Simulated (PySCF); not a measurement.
**C5H8Si: core binding energies at several levels of theory**

How much do the core binding energies of C5H8Si (`C#C[SiH]1CCC1`) depend on the level of theory, and what does each level cost?

Programs: PySCF 2.14.0, with density-fitted response routines of our own. Each step states its level of theory. These are calculated values for one molecule in the gas phase, unless marked as measured. Atoms count from 0, in the outputs and in this text.

## Step 1: Starting geometry

14 atoms, charge 0, multiplicity 1; geometry from: GFN2-xTB. The atoms were then displaced at random by about 0.01 Å, so the start is not that level's minimum.

Bonds of the start (Å): C0–C1 1.22, C1–Si2 1.86, Si2–C3 1.88, C3–C4 1.57, C4–C5 1.53, C5–Si2 1.90, C0–H6 1.05, Si2–H7 1.47, C3–H8 1.10, C3–H9 1.09, C4–H10 1.11, C4–H11 1.07, C5–H12 1.09, C5–H13 1.09.

## Step 2: Relaxing the molecule at PBE0-D3(BJ)/def2-SVP

Job settings and geometry (Å):

```
{"job": {"xc": "PBE0", "basis": "def2-SVP", "d3": "d3bj", "grid": 1, "shake": 0.01, "kind": "geom"}, "charge": 0, "multiplicity": 1}
C      3.177590     0.591720     0.867250
C      2.166080     0.343220     0.226920
Si     0.623990    -0.067210    -0.735910
C     -0.854810     1.025950    -0.367940
C     -1.689610    -0.213910     0.103660
C     -0.575700    -1.269600     0.120180
H      4.031250     0.851130     1.415260
H      1.003240    -0.309490    -2.135590
H     -0.745970     1.761000     0.447390
H     -1.350630     1.539830    -1.192730
H     -2.156450    -0.066970     1.099910
H     -2.468400    -0.464120    -0.586570
H     -0.863940    -2.173030    -0.423110
H     -0.303790    -1.563600     1.138600
```

Launch:

```
$ OMP_NUM_THREADS=1 python probes_run.py task.json out
```

One launch serves the whole session: the jobs run in the order shown.

Standard output:

```text
step   0  E = -484.17078069  max force = 0.029138
step   1  E = -484.17505508  max force = 0.014926
step   2  E = -484.17578543  max force = 0.005908
step   3  E = -484.17616415  max force = 0.004111
step   4  E = -484.17633431  max force = 0.002293
step   5  E = -484.17648847  max force = 0.001504
step   6  E = -484.17658267  max force = 0.002155
step   7  E = -484.17667269  max force = 0.002504
step   8  E = -484.17680021  max force = 0.002629
step   9  E = -484.17700617  max force = 0.002017
step  10  E = -484.17721021  max force = 0.001915
step  11  E = -484.17736848  max force = 0.001385
step  12  E = -484.17738886  max force = 0.000464
step  13  E = -484.17739281  max force = 0.000188
optimisation converged
```

It took 80 s on 1 thread of Arm Neoverse V2, shared host; peak memory 0.5 GiB.

Step by step:

| step | energy from step 0 (eV) | largest force component (eV/Å) |
| --- | --- | --- |
| 0 | 0.0000 | 1.4983 |
| 1 | -0.1163 | 0.7675 |
| 2 | -0.1362 | 0.3038 |
| 3 | -0.1465 | 0.2114 |
| 4 | -0.1511 | 0.1179 |
| 5 | -0.1553 | 0.0773 |
| 6 | -0.1579 | 0.1108 |
| 7 | -0.1603 | 0.1288 |
| 8 | -0.1638 | 0.1352 |
| 9 | -0.1694 | 0.1037 |
| 10 | -0.1750 | 0.0985 |
| 11 | -0.1793 | 0.0712 |
| 12 | -0.1798 | 0.0239 |
| 13 | -0.1799 | 0.0097 |

Distances of close pairs at the start and the end, largest changes first:

| bond | before (Å) | after (Å) | change (Å) |
| --- | --- | --- | --- |
| C4–H11 | 1.070 | 1.102 | +0.032 |
| C1–Si2 | 1.864 | 1.835 | -0.029 |
| C0–H6 | 1.047 | 1.076 | +0.029 |
| Si2–H7 | 1.470 | 1.493 | +0.023 |
| C4–C5 | 1.535 | 1.553 | +0.019 |
| Si2–C3 | 1.875 | 1.892 | +0.016 |
| C3–C4 | 1.567 | 1.554 | -0.014 |
| Si2–C5 | 1.902 | 1.892 | -0.010 |

The final coordinates are the input of the step that follows.

| at the end point | value |
| --- | --- |
| point group (found at 0.08 Å tolerance) | Cs |
| rotational constants (GHz, main isotopes) | 7.150, 1.722, 1.587 |
| dipole moment (D) | 0.52 |

## Step 3: X-ray photoelectron lines: SCAN, X2C

Job settings and geometry (Å):

```
{"job": {"kind": "xps"}, "charge": 0, "multiplicity": 1}
C      3.291955     0.743588     0.351036
C      2.196565     0.419330    -0.071056
Si     0.525386    -0.061185    -0.656452
C     -0.964139     1.015070    -0.206858
C     -1.706245    -0.312012     0.112179
C     -0.507700    -1.264990     0.374120
H      4.261160     1.028655     0.720735
H      0.616237    -0.410286    -2.105432
H     -0.757561     1.588613     0.711023
H     -1.437393     1.684064    -0.938695
H     -2.432491    -0.246691     0.939292
H     -2.265295    -0.649931    -0.775838
H     -0.636904    -2.316878     0.084263
H     -0.192241    -1.228252     1.429304
```

With the program's defaults for keys left out, this is: delta-SCF UKS SCAN, pcX-2 on the ionised atom, pcseg-1 elsewhere, spin-free X2C.

Standard output:

```text
ground state, core basis on atom 0 (C), 159 functions
  cycle   1  E = -485.14247657  |g| = 6.12e-01
  cycle   2  E = -485.03126280  |g| = 8.52e-01
  cycle   3  E = -485.23043648  |g| = 2.36e-01
  cycle   4  E = -485.24425550  |g| = 8.57e-02
  cycle   5  E = -485.24604613  |g| = 2.71e-02
  cycle   6  E = -485.24625407  |g| = 4.88e-03
  cycle   7  E = -485.24625980  |g| = 1.47e-03
  cycle   8  E = -485.24626157  |g| = 3.25e-04
  E(ground) = -485.28803792 Eh
hole in C 1s of atom 0
  cycle   1  E = -473.99172720  |g| = 1.50e+00
  cycle   2  E = -470.21733293  |g| = 2.57e+00
  cycle   3  E = -474.05976761  |g| = 8.83e-01
  cycle   4  E = -474.33848056  |g| = 6.99e-01
  cycle   5  E = -474.52213186  |g| = 3.33e-01
  cycle   6  E = -474.57360801  |g| = 8.04e-02
  cycle   7  E = -474.57760033  |g| = 2.24e-02
  cycle   8  E = -474.57813383  |g| = 1.22e-02
  cycle   9  E = -474.57835177  |g| = 7.19e-03
  cycle  10  E = -474.57851850  |g| = 3.37e-03
  cycle  11  E = -474.57854794  |g| = 1.79e-03
  cycle  12  E = -474.57855009  |g| = 1.26e-03
  cycle  13  E = -474.57855189  |g| = 3.68e-04
  E(ion) = -474.61904589 Eh   <S^2> = 0.8528   hole on atom = 1.000   binding energy = 290.318 eV
ground state, core basis on atom 1 (C), 159 functions
  cycle   1  E = -485.24676897  |g| = 6.57e-02
  cycle   2  E = -485.24448041  |g| = 9.86e-02
  cycle   3  E = -485.24640563  |g| = 4.95e-02
  cycle   4  E = -485.24707258  |g| = 4.58e-03
  cycle   5  E = -485.24708064  |g| = 5.10e-04
  cycle   6  E = -485.24708021  |g| = 1.21e-04
  E(ground) = -485.28874595 Eh
hole in C 1s of atom 1
  cycle   1  E = -474.00735075  |g| = 1.51e+00
  cycle   2  E = -469.80383440  |g| = 2.76e+00
  cycle   3  E = -473.98104298  |g| = 9.13e-01
  cycle   4  E = -474.28437091  |g| = 7.93e-01
  cycle   5  E = -474.54867401  |g| = 2.72e-01
  cycle   6  E = -474.57912467  |g| = 1.01e-01
  cycle   7  E = -474.58550895  |g| = 1.80e-02
  cycle   8  E = -474.58606782  |g| = 1.09e-02
  cycle   9  E = -474.58635480  |g| = 7.66e-03
  cycle  10  E = -474.58656236  |g| = 4.76e-03
  cycle  11  E = -474.58659673  |g| = 2.58e-03
  cycle  12  E = -474.58660289  |g| = 1.34e-03
  cycle  13  E = -474.58660396  |g| = 4.20e-04
  E(ion) = -474.62675639 Eh   <S^2> = 0.8640   hole on atom = 1.000   binding energy = 290.128 eV
ground state, core basis on atom 2 (Si), 170 functions
  cycle   1  E = -485.34016929  |g| = 2.88e-01
  cycle   2  E = -485.33884973  |g| = 8.28e-02
  cycle   3  E = -485.32952902  |g| = 1.98e-01
  cycle   4  E = -485.34044617  |g| = 1.75e-02
  cycle   5  E = -485.34050086  |g| = 2.71e-03
  cycle   6  E = -485.34050143  |g| = 6.26e-04
  cycle   7  E = -485.34050448  |g| = 2.48e-04
  E(ground) = -485.34018155 Eh
hole in Si 1s of atom 2
  cycle   1  E = -416.41222930  |g| = 4.35e+00
  cycle   2  E = -416.14088965  |g| = 2.30e+00
  cycle   3  E = -416.28170546  |g| = 1.38e+00
  cycle   4  E = -417.18093881  |g| = 7.24e-01
  cycle   5  E = -417.44270029  |g| = 2.53e-01
  cycle   6  E = -417.47718412  |g| = 3.99e-02
  cycle   7  E = -417.47795980  |g| = 1.38e-02
  cycle   8  E = -417.47806638  |g| = 5.51e-03
  cycle   9  E = -417.47808668  |g| = 2.10e-03
  cycle  10  E = -417.47808858  |g| = 7.10e-04
  cycle  11  E = -417.47808894  |g| = 2.99e-04
  E(ion) = -417.48616274 Eh   <S^2> = 0.7525   hole on atom = 1.000   binding energy = 1846.402 eV
hole in Si 2p of atom 2
  cycle   1  E = -481.07248086  |g| = 1.24e+00
  cycle   2  E = -480.59131222  |g| = 1.36e+00
  cycle   3  E = -481.07050195  |g| = 7.59e-01
  cycle   4  E = -481.36808611  |g| = 2.64e-01
  cycle   5  E = -481.40079933  |g| = 8.16e-02
  cycle   6  E = -481.40428663  |g| = 1.95e-02
  cycle   7  E = -481.40450400  |g| = 7.24e-03
  cycle   8  E = -481.40453312  |g| = 3.48e-03
  cycle   9  E = -481.40454079  |g| = 8.74e-04
  cycle  10  E = -481.40454232  |g| = 2.93e-04
  E(ion) = -481.41574091 Eh   <S^2> = 0.7517   hole on atom = 1.003   binding energy = 106.789 eV
  2p3/2 = 106.562 eV   2p1/2 = 107.185 eV
ground state, core basis on atom 3 (C), 159 functions
  cycle   1  E = -485.24440195  |g| = 6.13e-02
  cycle   2  E = -485.24435234  |g| = 2.87e-02
  cycle   3  E = -485.24440955  |g| = 2.51e-02
  cycle   4  E = -485.24452648  |g| = 1.46e-02
  cycle   5  E = -485.24458342  |g| = 2.05e-03
  cycle   6  E = -485.24458448  |g| = 2.99e-04
  E(ground) = -485.28555469 Eh
hole in C 1s of atom 3
  cycle   1  E = -474.01032924  |g| = 1.51e+00
  cycle   2  E = -473.15863382  |g| = 1.92e+00
  cycle   3  E = -474.50737736  |g| = 4.18e-01
  cycle   4  E = -474.46081730  |g| = 4.67e-01
  cycle   5  E = -474.58805314  |g| = 1.03e-01
  cycle   6  E = -474.59324647  |g| = 2.69e-02
  cycle   7  E = -474.59364578  |g| = 6.17e-03
  cycle   8  E = -474.59367134  |g| = 2.12e-03
  cycle   9  E = -474.59367345  |g| = 1.18e-03
  cycle  10  E = -474.59367439  |g| = 5.63e-04
  cycle  11  E = -474.59367530  |g| = 2.49e-04
  E(ion) = -474.63405527 Eh   <S^2> = 0.7691   hole on atom = 1.000   binding energy = 289.842 eV
ground state, core basis on atom 4 (C), 159 functions
  cycle   1  E = -485.24446224  |g| = 5.82e-02
  cycle   2  E = -485.24438339  |g| = 2.48e-02
  cycle   3  E = -485.24433407  |g| = 2.81e-02
  cycle   4  E = -485.24450520  |g| = 1.21e-02
  cycle   5  E = -485.24454420  |g| = 7.81e-04
  cycle   6  E = -485.24454644  |g| = 2.65e-04
  E(ground) = -485.28547582 Eh
hole in C 1s of atom 4
  cycle   1  E = -473.98995815  |g| = 1.51e+00
  cycle   2  E = -473.01374116  |g| = 2.01e+00
  cycle   3  E = -474.49801729  |g| = 3.76e-01
  cycle   4  E = -474.51537893  |g| = 2.85e-01
  cycle   5  E = -474.55231801  |g| = 1.51e-01
  cycle   6  E = -474.56422260  |g| = 3.44e-02
  cycle   7  E = -474.56483691  |g| = 8.47e-03
  cycle   8  E = -474.56488125  |g| = 3.61e-03
  cycle   9  E = -474.56489050  |g| = 1.82e-03
  cycle  10  E = -474.56489359  |g| = 6.46e-04
  cycle  11  E = -474.56489402  |g| = 1.54e-04
  E(ion) = -474.60485938 Eh   <S^2> = 0.7718   hole on atom = 1.000   binding energy = 290.634 eV
```

Wall time 42 s (1 thread of Arm Neoverse V2, shared host); peak memory 0.67 GiB.

Binding energies by hole, beside the orbital energy of the ground state; the difference holds orbital relaxation and, for a density functional, its self-interaction error:

| hole | stands for | environment | ΔSCF (eV; 2p as the shell's mean) | −ε (eV) | ⟨S²⟩ |
| --- | --- | --- | --- | --- | --- |
| C1s on C0 | C0 | terminal alkyne carbon | 290.32 (doubtful) | 273.9 | 0.853 |
| C1s on C1 | C1 | alkyne carbon | 290.13 (doubtful) | 273.5 | 0.864 |
| Si1s on Si2 | Si2 | silicon bonded to 3 C, H, in a 4-membered ring | 1846.40 | 1793.4 | 0.753 |
| Si2p on Si2 | Si2 | silicon bonded to 3 C, H, in a 4-membered ring | 106.77 | 96.2 | 0.752 |
| C1s on C3 | C3, C5 | sp3 CH2 bonded to Si | 289.84 | 273.3 | 0.769 |
| C1s on C4 | C4 | sp3 CH2 in a ring | 290.63 | 273.9 | 0.772 |

Each hole run stands for the others of its class of like atoms.

Doubtful: the ion did not converge, its hole moved, or its ⟨S²⟩ is well above 0.75.

With the spin-orbit splitting: Si2 2p3/2 106.56, 2p1/2 107.19 eV. The table gives each 2p level as the mean over the whole 2p shell (two parts 2p3/2, one part 2p1/2), which differs a little from the single hole in the log.

## Step 4: Core holes by ΔSCF: B3LYP, X2C

The job, as its differences from that of step 3:

```diff
@@ -1,2 +1,2 @@
-{"job": {"kind": "xps"}, "charge": 0, "multiplicity": 1}
+{"job": {"kind": "xps", "xc": "B3LYP"}, "charge": 0, "multiplicity": 1}
 C      3.291955     0.743588     0.351036
```

With the program's defaults for keys left out, this is: delta-SCF UKS B3LYP, pcX-2 on the ionised atom, pcseg-1 elsewhere, spin-free X2C.

Standard output:

```text
ground state, core basis on atom 0 (C), 159 functions
  cycle   1  E = -485.31765272  |g| = 5.03e-01
  cycle   2  E = -485.28163730  |g| = 6.13e-01
  cycle   3  E = -485.38298377  |g| = 1.10e-01
  cycle   4  E = -485.38526347  |g| = 6.03e-02
  cycle   5  E = -485.38611526  |g| = 1.87e-02
  cycle   6  E = -485.38620824  |g| = 2.74e-03
  cycle   7  E = -485.38621109  |g| = 4.76e-04
  E(ground) = -485.38591860 Eh
hole in C 1s of atom 0
  cycle   1  E = -474.13423436  |g| = 1.51e+00
  cycle   2  E = -471.29495089  |g| = 2.51e+00
  cycle   3  E = -474.39905106  |g| = 6.96e-01
  cycle   4  E = -474.55055899  |g| = 5.71e-01
  cycle   5  E = -474.68925399  |g| = 2.07e-01
  cycle   6  E = -474.70800278  |g| = 4.70e-02
  cycle   7  E = -474.70928592  |g| = 1.10e-02
  cycle   8  E = -474.70939904  |g| = 5.46e-03
  cycle   9  E = -474.70943753  |g| = 2.53e-03
  cycle  10  E = -474.70946146  |g| = 1.22e-03
  cycle  11  E = -474.70946518  |g| = 2.81e-04
  E(ion) = -474.70916250 Eh   <S^2> = 0.7856   hole on atom = 1.000   binding energy = 290.529 eV
ground state, core basis on atom 1 (C), 159 functions
  cycle   1  E = -485.38657232  |g| = 4.58e-02
  cycle   2  E = -485.38600545  |g| = 5.18e-02
  cycle   3  E = -485.38642123  |g| = 3.25e-02
  cycle   4  E = -485.38669153  |g| = 3.22e-03
  cycle   5  E = -485.38669518  |g| = 3.17e-04
  E(ground) = -485.38638489 Eh
hole in C 1s of atom 1
  cycle   1  E = -474.15161257  |g| = 1.51e+00
  cycle   2  E = -472.98380143  |g| = 2.05e+00
  cycle   3  E = -474.58700207  |g| = 5.17e-01
  cycle   4  E = -474.67469183  |g| = 2.90e-01
  cycle   5  E = -474.71625384  |g| = 5.91e-02
  cycle   6  E = -474.71793355  |g| = 3.68e-02
  cycle   7  E = -474.71867562  |g| = 6.46e-03
  cycle   8  E = -474.71877024  |g| = 3.85e-03
  cycle   9  E = -474.71882526  |g| = 1.79e-03
  cycle  10  E = -474.71883826  |g| = 7.24e-04
  cycle  11  E = -474.71883866  |g| = 2.43e-04
  E(ion) = -474.71850823 Eh   <S^2> = 0.7868   hole on atom = 1.000   binding energy = 290.288 eV
ground state, core basis on atom 2 (Si), 170 functions
  cycle   1  E = -485.45241144  |g| = 1.65e-01
  cycle   2  E = -485.45249894  |g| = 3.99e-02
  cycle   3  E = -485.45255362  |g| = 2.57e-02
  cycle   4  E = -485.45264462  |g| = 1.21e-02
  cycle   5  E = -485.45268076  |g| = 2.68e-03
  cycle   6  E = -485.45268238  |g| = 4.22e-04
  E(ground) = -485.45263013 Eh
hole in Si 1s of atom 2
  cycle   1  E = -416.56279301  |g| = 4.39e+00
  cycle   2  E = -416.61160019  |g| = 2.15e+00
  cycle   3  E = -416.93437374  |g| = 1.12e+00
  cycle   4  E = -417.43564484  |g| = 6.24e-01
  cycle   5  E = -417.63111561  |g| = 1.77e-01
  cycle   6  E = -417.64700828  |g| = 2.58e-02
  cycle   7  E = -417.64735275  |g| = 8.15e-03
  cycle   8  E = -417.64739255  |g| = 1.37e-03
  cycle   9  E = -417.64739403  |g| = 4.93e-04
  E(ion) = -417.64731224 Eh   <S^2> = 0.7518   hole on atom = 1.000   binding energy = 1845.077 eV
hole in Si 2p of atom 2
  cycle   1  E = -481.19203728  |g| = 1.24e+00
  cycle   2  E = -480.95094124  |g| = 1.20e+00
  cycle   3  E = -481.34671516  |g| = 5.77e-01
  cycle   4  E = -481.50941232  |g| = 1.92e-01
  cycle   5  E = -481.52656367  |g| = 5.40e-02
  cycle   6  E = -481.52805724  |g| = 1.11e-02
  cycle   7  E = -481.52813620  |g| = 1.72e-03
  cycle   8  E = -481.52813823  |g| = 9.92e-04
  cycle   9  E = -481.52813912  |g| = 2.62e-04
  E(ion) = -481.52805484 Eh   <S^2> = 0.7518   hole on atom = 1.002   binding energy = 106.793 eV
  2p3/2 = 106.566 eV   2p1/2 = 107.185 eV
ground state, core basis on atom 3 (C), 159 functions
  cycle   1  E = -485.38394776  |g| = 4.38e-02
  cycle   2  E = -485.38391834  |g| = 2.10e-02
  cycle   3  E = -485.38394776  |g| = 1.83e-02
  cycle   4  E = -485.38402648  |g| = 6.94e-03
  cycle   5  E = -485.38403697  |g| = 1.20e-03
  cycle   6  E = -485.38403622  |g| = 8.99e-05
  E(ground) = -485.38378627 Eh
hole in C 1s of atom 3
  cycle   1  E = -474.15556834  |g| = 1.52e+00
  cycle   2  E = -473.51153895  |g| = 1.83e+00
  cycle   3  E = -474.68742910  |g| = 3.04e-01
  cycle   4  E = -474.69224362  |g| = 2.61e-01
  cycle   5  E = -474.72817636  |g| = 6.14e-02
  cycle   6  E = -474.73001207  |g| = 1.41e-02
  cycle   7  E = -474.73012342  |g| = 2.39e-03
  cycle   8  E = -474.73012771  |g| = 1.28e-03
  cycle   9  E = -474.73012955  |g| = 6.10e-04
  cycle  10  E = -474.73012951  |g| = 1.54e-04
  E(ion) = -474.72996810 Eh   <S^2> = 0.7607   hole on atom = 1.000   binding energy = 289.905 eV
ground state, core basis on atom 4 (C), 159 functions
  cycle   1  E = -485.38383318  |g| = 4.31e-02
  cycle   2  E = -485.38379952  |g| = 1.94e-02
  cycle   3  E = -485.38382629  |g| = 1.62e-02
  cycle   4  E = -485.38388570  |g| = 4.36e-03
  cycle   5  E = -485.38389050  |g| = 5.09e-04
  cycle   6  E = -485.38389054  |g| = 1.48e-04
  E(ground) = -485.38368668 Eh
hole in C 1s of atom 4
  cycle   1  E = -474.13427499  |g| = 1.52e+00
  cycle   2  E = -473.44943626  |g| = 1.86e+00
  cycle   3  E = -474.66517290  |g| = 2.87e-01
  cycle   4  E = -474.69325918  |g| = 1.16e-01
  cycle   5  E = -474.69688620  |g| = 8.31e-02
  cycle   6  E = -474.70047879  |g| = 1.03e-02
  cycle   7  E = -474.70053926  |g| = 2.56e-03
  cycle   8  E = -474.70054609  |g| = 1.00e-03
  cycle   9  E = -474.70054716  |g| = 6.13e-04
  cycle  10  E = -474.70054815  |g| = 1.66e-04
  E(ion) = -474.70035080 Eh   <S^2> = 0.7611   hole on atom = 1.000   binding energy = 290.708 eV
```

Run time: 48 s. Hardware: 1 thread of Arm Neoverse V2, shared host; peak memory 0.73 GiB.

The holes in one table. −ε is the ground-state orbital energy:

| hole | stands for | environment | ΔSCF (eV; 2p as the shell's mean) | −ε (eV) | ⟨S²⟩ |
| --- | --- | --- | --- | --- | --- |
| C1s on C0 | C0 | terminal alkyne carbon | 290.53 | 277.3 | 0.786 |
| C1s on C1 | C1 | alkyne carbon | 290.29 | 276.8 | 0.787 |
| Si1s on Si2 | Si2 | silicon bonded to 3 C, H, in a 4-membered ring | 1845.08 | 1803.0 | 0.752 |
| Si2p on Si2 | Si2 | silicon bonded to 3 C, H, in a 4-membered ring | 106.77 | 98.8 | 0.752 |
| C1s on C3 | C3, C5 | sp3 CH2 bonded to Si | 289.91 | 276.6 | 0.761 |
| C1s on C4 | C4 | sp3 CH2 in a ring | 290.71 | 277.2 | 0.761 |

Each hole run stands for the others of its class of like atoms.

With the spin-orbit splitting: Si2 2p3/2 106.57, 2p1/2 107.19 eV. The table gives each 2p level as the mean over the whole 2p shell (two parts 2p3/2, one part 2p1/2), which differs a little from the single hole in the log.

(Continued in part 2 of 4.)
